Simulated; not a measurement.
# AlF3H with multiplicity 2: reaction (atom abstraction by a radical)

How high is the barrier for the reaction (atom abstraction by a radical)? Relax the two ends, then run a nudged elastic band between them. Meant to form: F2–H5; to break: Al1–F2. The start is a guess near the saddle point, from which both ends are pulled out.

Method: UHF/def2-SVP.

### 1 The system as given

Bond lengths: Al1–F2 1.940 Å, Al1–F3 1.690 Å, Al1–F4 1.690 Å. Angles: F2–Al1–F3 120.0°, F2–Al1–F4 120.0°, F3–Al1–F4 120.0°.

Structure file:

```xyz
5

Al    0.0000    0.0000    0.0000
F     0.0000    0.0000    1.9400
F     1.4635    0.0000   -0.8450
F    -1.4635    0.0000   -0.8450
H     0.0000    0.0000    3.1600
```

### 2 A restrained relaxation towards end A

Springs on the bonds that form and break draw the guess towards this end; the thresholds are loose.

Input file input.yaml:

```yaml
crystal:
  periodic: [false, false, false]
  atoms:
    - { symbol: Al, position_ang: [0.0, 0.0, 0.0] }
    - { symbol: F, position_ang: [0.0, 0.0, 1.94] }
    - { symbol: F, position_ang: [1.4635, 0.0, -0.845] }
    - { symbol: F, position_ang: [-1.4635, 0.0, -0.845] }
    - { symbol: H, position_ang: [0.0, 0.0, 3.16] }
magnetization:
  spin_polarized: true
  initial_magnetization: 1
basis:
  gaussian: { orbitals: def2-SVP }
hamiltonian:
  xc: hf
relax:
  f_tol: 0.15
  max_steps: 25
  restrain:
    - { distance: [1, 4], at: 2.12, k: 30.0 }
    - { distance: [0, 1], at: 1.69, k: 30.0 }
```

Run with:

```sh
dft run input.yaml --threads 1 --pin off --max-ram 2048MiB --backend cpu --events-out ev --progress --plain --runs-dir out
```

The log of the run, cut to the lines that bear on the results:

```text
Warning: RAYON_NUM_THREADS=1 ignored (pool sized by the plan → 1); use --threads N
[...]
Functional definition: HF
[...]
637 factors; integrals over basis functions are off by at most 4.5e-4 eV
[...]
mean field -14708.87527229 eV, -540.5411962231 hartree, gradient 2.5e-5 eV, S^2 0.770674; 0 other end points of the search recorded, 0 dependent functions left out
[...]
reference -14708.87527229 eV, -540.5411962231 hartree; 21, 20 occupied and 44, 45 virtual orbitals, 637 factors
relax step   1: F+E_penalty+E_count = -14708.87527229 eV  Δ(F+E_penalty+E_count) = +0.000e0 eV  max|allowed force component| = 4.156e0 eV/Å  E_restraint = 13.08750000 eV  max|allowed force component, restraints' pulls added| = 3.866e1 eV/Å  Δτ_max = 0.0000 Å  (71 SCF iters, accepted)
[...]
relax step   4: F+E_penalty+E_count = -14711.38525217 eV  Δ(F+E_penalty+E_count) = -1.119e-1 eV  max|allowed force component| = 1.168e0 eV/Å  E_restraint = 0.02128331 eV  max|allowed force component, restraints' pulls added| = 2.200e-1 eV/Å  Δτ_max = 0.1533 Å  (34 SCF iters, accepted)
[...]
relax step   5: F+E_penalty+E_count = -14711.38301070 eV  Δ(F+E_penalty+E_count) = +2.241e-3 eV  max|allowed force component| = 1.346e0 eV/Å  E_restraint = 0.01711971 eV  max|allowed force component, restraints' pulls added| = 8.034e-2 eV/Å  Δτ_max = 0.0084 Å  (29 SCF iters, accepted)
  distance F 1 - H 4 = 2.1338 Å
  distance Al 0 - F 1 = 1.6592 Å
637 factors; integrals over basis functions are off by at most 6.0e-4 eV
mean field -14711.38301070 eV, -540.6333539098 hartree, gradient 2.0e-5 eV, S^2 0.750130; 1 other end points of the search recorded, 0 dependent functions left out
[...]
reference -14711.38301070 eV, -540.6333539098 hartree; 21, 20 occupied and 44, 45 virtual orbitals, 637 factors
Total energy: -14711.38301070 eV, -540.6333539098 hartree
Atom 0 at     0.000000     0.000000    -0.091041 Å, force     0.000000     0.000000     1.004774 eV/Å
Atom 1 at     0.000000    -0.000000     1.568145 Å, force    -0.000000     0.000000    -1.345627 eV/Å
Atom 2 at     1.421665    -0.000000    -0.884548 Å, force    -0.029323    -0.000000    -0.041450 eV/Å
Atom 3 at    -1.421665    -0.000000    -0.884548 Å, force     0.029323    -0.000000    -0.041450 eV/Å
Atom 4 at    -0.000000    -0.000000     3.701993 Å, force    -0.000000     0.000000     0.423753 eV/Å
Dipole moment:    -0.000000    -0.000000    -0.091566 e Å
```

Wall time 6.3 s (1 thread of Arm Neoverse V1, shared host); peak memory 0.12 GiB.

The steps of the relaxation:

| step | energy from step 1 (eV) | largest force component (eV/Å) |
| --- | --- | --- |
| 1 | 0.0000 | 4.1560 |
| 2 | -1.6881 | 5.0400 |
| 3 | -2.3981 | 1.9088 |
| 4 | -2.5100 | 1.1684 |
| 5 | -2.5077 | 1.3456 |

Step 1 is the start. Energies and forces in the table leave out the springs, which the log lists apart; the run stops on the force with the springs' pull added.

After: Bond lengths: Al1–F2 1.659 Å, Al1–F3 1.628 Å, Al1–F4 1.628 Å. Angles: F2–Al1–F3 119.2°, F2–Al1–F4 119.2°, F3–Al1–F4 121.7°.

### 3 End point A

It starts where the restrained run ended.

Input file input.yaml:

```yaml
crystal:
  periodic: [false, false, false]
  atoms:
    - { symbol: Al, position_ang: [0.0, 0.0, -0.091041] }
    - { symbol: F, position_ang: [0.0, 0.0, 1.568145] }
    - { symbol: F, position_ang: [1.421665, 0.0, -0.884548] }
    - { symbol: F, position_ang: [-1.421665, 0.0, -0.884548] }
    - { symbol: H, position_ang: [0.0, 0.0, 3.701993] }
magnetization:
  spin_polarized: true
  initial_magnetization: 1
basis:
  gaussian: { orbitals: def2-SVP }
hamiltonian:
  xc: hf
relax:
  f_tol: 0.03
  max_steps: 50
output:
  orbitals: {}
```

Run with:

```sh
dft run input.yaml --threads 1 --pin off --max-ram 2048MiB --backend cpu --events-out ev --progress --plain --runs-dir out
```

The log of the run, cut to the lines that bear on the results:

```text
Warning: RAYON_NUM_THREADS=1 ignored (pool sized by the plan → 1); use --threads N
[...]
Functional definition: HF
[...]
633 factors; integrals over basis functions are off by at most 3.3e-4 eV
[...]
mean field -14711.38305918 eV, -540.6333556912 hartree, gradient 1.4e-5 eV, S^2 0.750130; 0 other end points of the search recorded, 0 dependent functions left out
[...]
reference -14711.38305918 eV, -540.6333556912 hartree; 21, 20 occupied and 44, 45 virtual orbitals, 633 factors
relax step   1: F+E_penalty+E_count = -14711.38305918 eV  Δ(F+E_penalty+E_count) = +0.000e0 eV  max|allowed force component| = 1.346e0 eV/Å  Δτ_max = 0.0000 Å  (44 SCF iters, accepted)
[...]
relax step   4: F+E_penalty+E_count = -14711.49045896 eV  Δ(F+E_penalty+E_count) = +2.560e-3 eV  max|allowed force component| = 1.064e0 eV/Å  Δτ_max = 0.1369 Å  (35 SCF iters, rejected (line search))
[...]
633 factors; integrals over basis functions are off by at most 3.3e-4 eV
mean field -14711.52096783 eV, -540.6384237406 hartree, gradient 9.6e-6 eV, S^2 0.750000; 1 other end points of the search recorded, 0 dependent functions left out
[...]
reference -14711.52096783 eV, -540.6384237406 hartree; 21, 20 occupied and 44, 45 virtual orbitals, 633 factors
Total energy: -14711.52096783 eV, -540.6384237406 hartree
Atom 0 at    -0.000000     0.000776    -0.322203 Å, force     0.000000    -0.004085    -0.010143 eV/Å
Atom 1 at    -0.000000     0.002145     1.306396 Å, force     0.000000     0.001378     0.014396 eV/Å
Atom 2 at     1.409575    -0.000820    -1.137816 Å, force     0.016354     0.001354    -0.003095 eV/Å
Atom 3 at    -1.409575    -0.000820    -1.137816 Å, force    -0.016354     0.001354    -0.003095 eV/Å
Atom 4 at     0.000000    -0.001281     4.701440 Å, force     0.000000    -0.000002     0.001938 eV/Å
Dipole moment:     0.000000     0.001184    -0.000265 e Å
```

It took 9.9 s on 1 thread of Arm Neoverse V1, shared host; peak memory 0.12 GiB.

Relaxation path:

| step | energy from step 1 (eV) | largest force component (eV/Å) |
| --- | --- | --- |
| 1 | 0.0000 | 1.3457 |
| 2 | -0.0643 | 0.7780 |
| 3 | -0.1100 | 0.1091 |
| 4x | -0.1074 | 1.0642 |
| 5 | -0.1178 | 0.0818 |
| 6 | -0.1260 | 0.0520 |
| 7 | -0.1329 | 0.0261 |
| 8x | -0.1268 | 0.3586 |
| 9 | -0.1336 | 0.1286 |
| 10 | -0.1365 | 0.0189 |
| 11 | -0.1376 | 0.0138 |
| 12 | -0.1379 | 0.0164 |

Step 1 is the start. 2 steps were tried and not accepted (marked x).

After: Bond lengths: Al1–F2 1.629 Å, Al1–F3 1.629 Å, Al1–F4 1.629 Å. Angles: F2–Al1–F3 120.1°, F2–Al1–F4 120.1°, F3–Al1–F4 119.9°.

### 4 A restrained relaxation towards end B

Springs on the bonds that form and break draw the guess towards this end; the thresholds are loose.

Input file input.yaml:

```yaml
crystal:
  periodic: [false, false, false]
  atoms:
    - { symbol: Al, position_ang: [0.0, 0.0, 0.0] }
    - { symbol: F, position_ang: [0.0, 0.0, 1.94] }
    - { symbol: F, position_ang: [1.4635, 0.0, -0.845] }
    - { symbol: F, position_ang: [-1.4635, 0.0, -0.845] }
    - { symbol: H, position_ang: [0.0, 0.0, 3.16] }
magnetization:
  spin_polarized: true
  initial_magnetization: 1
basis:
  gaussian: { orbitals: def2-SVP }
hamiltonian:
  xc: hf
relax:
  f_tol: 0.15
  max_steps: 25
  restrain:
    - { distance: [1, 4], at: 0.92, k: 30.0 }
    - { distance: [0, 1], at: 2.89, k: 30.0 }
```

Run with:

```sh
dft run input.yaml --threads 1 --pin off --max-ram 2048MiB --backend cpu --events-out ev --progress --plain --runs-dir out
```

The log of the run, cut to the lines that bear on the results:

```text
Warning: RAYON_NUM_THREADS=1 ignored (pool sized by the plan → 1); use --threads N
[...]
Functional definition: HF
[...]
637 factors; integrals over basis functions are off by at most 4.5e-4 eV
[...]
mean field -14708.87527229 eV, -540.5411962231 hartree, gradient 2.5e-5 eV, S^2 0.770674; 0 other end points of the search recorded, 0 dependent functions left out
[...]
reference -14708.87527229 eV, -540.5411962231 hartree; 21, 20 occupied and 44, 45 virtual orbitals, 637 factors
relax step   1: F+E_penalty+E_count = -14708.87527229 eV  Δ(F+E_penalty+E_count) = +0.000e0 eV  max|allowed force component| = 4.156e0 eV/Å  E_restraint = 14.88750000 eV  max|allowed force component, restraints' pulls added| = 3.334e1 eV/Å  Δτ_max = 0.0000 Å  (71 SCF iters, accepted)
[...]
  distance F 1 - H 4 = 0.9095 Å
  distance Al 0 - F 1 = 2.9031 Å
637 factors; integrals over basis functions are off by at most 5.0e-4 eV
[...]
mean field -14710.50427362 eV, -540.6010609176 hartree, gradient 5.8e-5 eV, S^2 0.751615; 1 other end points of the search recorded, 0 dependent functions left out
[...]
reference -14710.50427362 eV, -540.6010609176 hartree; 21, 20 occupied and 44, 45 virtual orbitals, 637 factors
Total energy: -14710.50427362 eV, -540.6010609176 hartree
Atom 0 at     0.000000    -0.000000    -0.309048 Å, force     0.000000    -0.000000    -0.425262 eV/Å
Atom 1 at     0.000000    -0.000000     2.594095 Å, force    -0.000000     0.000000     0.776611 eV/Å
Atom 2 at     1.404452     0.000000    -1.189307 Å, force    -0.079354     0.000000     0.012855 eV/Å
Atom 3 at    -1.404452     0.000000    -1.189307 Å, force     0.079354     0.000000     0.012855 eV/Å
Atom 4 at    -0.000000     0.000000     3.503566 Å, force     0.000000    -0.000000    -0.377059 eV/Å
Dipole moment:     0.000000     0.000000     1.064931 e Å
```

Wall time 7.3 s (1 thread of Arm Neoverse V1, shared host); peak memory 0.12 GiB.

The steps of the relaxation:

| step | energy from step 1 (eV) | largest force component (eV/Å) |
| --- | --- | --- |
| 1 | 0.0000 | 4.1560 |
| 2 | -0.4590 | 6.5523 |
| 3 | -0.9408 | 7.8198 |
| 4 | -1.3046 | 1.6704 |
| 5 | -1.5408 | 1.1622 |
| 6 | -1.6231 | 0.8678 |
| 7 | -1.6290 | 0.7766 |

Step 1 is the start. Energies and forces in the table leave out the springs, which the log lists apart; the run stops on the force with the springs' pull added.

After: Bond lengths: Al1–F3 1.658 Å, Al1–F4 1.658 Å, F2–H5 0.909 Å. Angles: F3–Al1–F4 115.8°.

Pairs that crossed the distance rule for bonds on the way: came closer F2–H5; moved apart Al1–F2.

### 5 End point B

It starts where the restrained run ended.

Input file input.yaml:

```yaml
crystal:
  periodic: [false, false, false]
  atoms:
    - { symbol: Al, position_ang: [0.0, 0.0, -0.309048] }
    - { symbol: F, position_ang: [0.0, 0.0, 2.594095] }
    - { symbol: F, position_ang: [1.404452, 0.0, -1.189307] }
    - { symbol: F, position_ang: [-1.404452, 0.0, -1.189307] }
    - { symbol: H, position_ang: [0.0, 0.0, 3.503566] }
magnetization:
  spin_polarized: true
  initial_magnetization: 1
basis:
  gaussian: { orbitals: def2-SVP }
hamiltonian:
  xc: hf
relax:
  f_tol: 0.03
  max_steps: 50
output:
  orbitals: {}
```

Run with:

```sh
dft run input.yaml --threads 1 --pin off --max-ram 2048MiB --backend cpu --events-out ev --progress --plain --runs-dir out
```

The log of the run, cut to the lines that bear on the results:

```text
Warning: RAYON_NUM_THREADS=1 ignored (pool sized by the plan → 1); use --threads N
[...]
Functional definition: HF
[...]
634 factors; integrals over basis functions are off by at most 4.9e-4 eV
[...]
mean field -14710.50431705 eV, -540.6010625137 hartree, gradient 1.2e-5 eV, S^2 0.751615; 0 other end points of the search recorded, 0 dependent functions left out
[...]
reference -14710.50431705 eV, -540.6010625137 hartree; 21, 20 occupied and 44, 45 virtual orbitals, 634 factors
relax step   1: F+E_penalty+E_count = -14710.50431705 eV  Δ(F+E_penalty+E_count) = +0.000e0 eV  max|allowed force component| = 7.766e-1 eV/Å  Δτ_max = 0.0000 Å  (46 SCF iters, accepted)
[...]
relax step   6: F+E_penalty+E_count = -14710.62130432 eV  Δ(F+E_penalty+E_count) = -2.201e-4 eV  max|allowed force component| = 9.374e-2 eV/Å  Δτ_max = 0.0043 Å  (31 SCF iters, accepted)
[...]
relax step   7: F+E_penalty+E_count = -14710.62178623 eV  Δ(F+E_penalty+E_count) = -4.819e-4 eV  max|allowed force component| = 3.467e-3 eV/Å  Δτ_max = 0.0267 Å  (30 SCF iters, accepted)
634 factors; integrals over basis functions are off by at most 3.1e-4 eV
[...]
mean field -14710.62178623 eV, -540.6053794265 hartree, gradient 1.1e-5 eV, S^2 0.751364; 1 other end points of the search recorded, 0 dependent functions left out
[...]
reference -14710.62178623 eV, -540.6053794265 hartree; 21, 20 occupied and 44, 45 virtual orbitals, 634 factors
Total energy: -14710.62178623 eV, -540.6053794265 hartree
Atom 0 at     0.000000     0.000000    -0.636295 Å, force     0.000000    -0.000000    -0.002922 eV/Å
Atom 1 at    -0.000000    -0.000000     3.083614 Å, force     0.000000    -0.000000     0.003467 eV/Å
Atom 2 at     1.400132     0.000000    -1.511201 Å, force    -0.000078     0.000000    -0.001745 eV/Å
Atom 3 at    -1.400132     0.000000    -1.511201 Å, force     0.000078     0.000000    -0.001745 eV/Å
Atom 4 at     0.000000     0.000000     3.985082 Å, force    -0.000000     0.000000     0.002945 eV/Å
Dipole moment:     0.000000     0.000000     0.970574 e Å
```

It took 6.7 s on 1 thread of Arm Neoverse V1, shared host; peak memory 0.12 GiB.

Step by step:

| step | energy from step 1 (eV) | largest force component (eV/Å) |
| --- | --- | --- |
| 1 | 0.0000 | 0.7766 |
| 2 | -0.0858 | 0.1867 |
| 3 | -0.1135 | 0.1365 |
| 4 | -0.1168 | 0.0624 |
| 5x | -0.1167 | 0.1171 |
| 6 | -0.1170 | 0.0937 |
| 7 | -0.1175 | 0.0035 |

Step 1 is the start. 1 step was tried and not accepted (marked x).

After: Bond lengths: Al1–F3 1.651 Å, Al1–F4 1.651 Å, F2–H5 0.901 Å. Angles: F3–Al1–F4 116.0°.

[end of part 1 of 2]
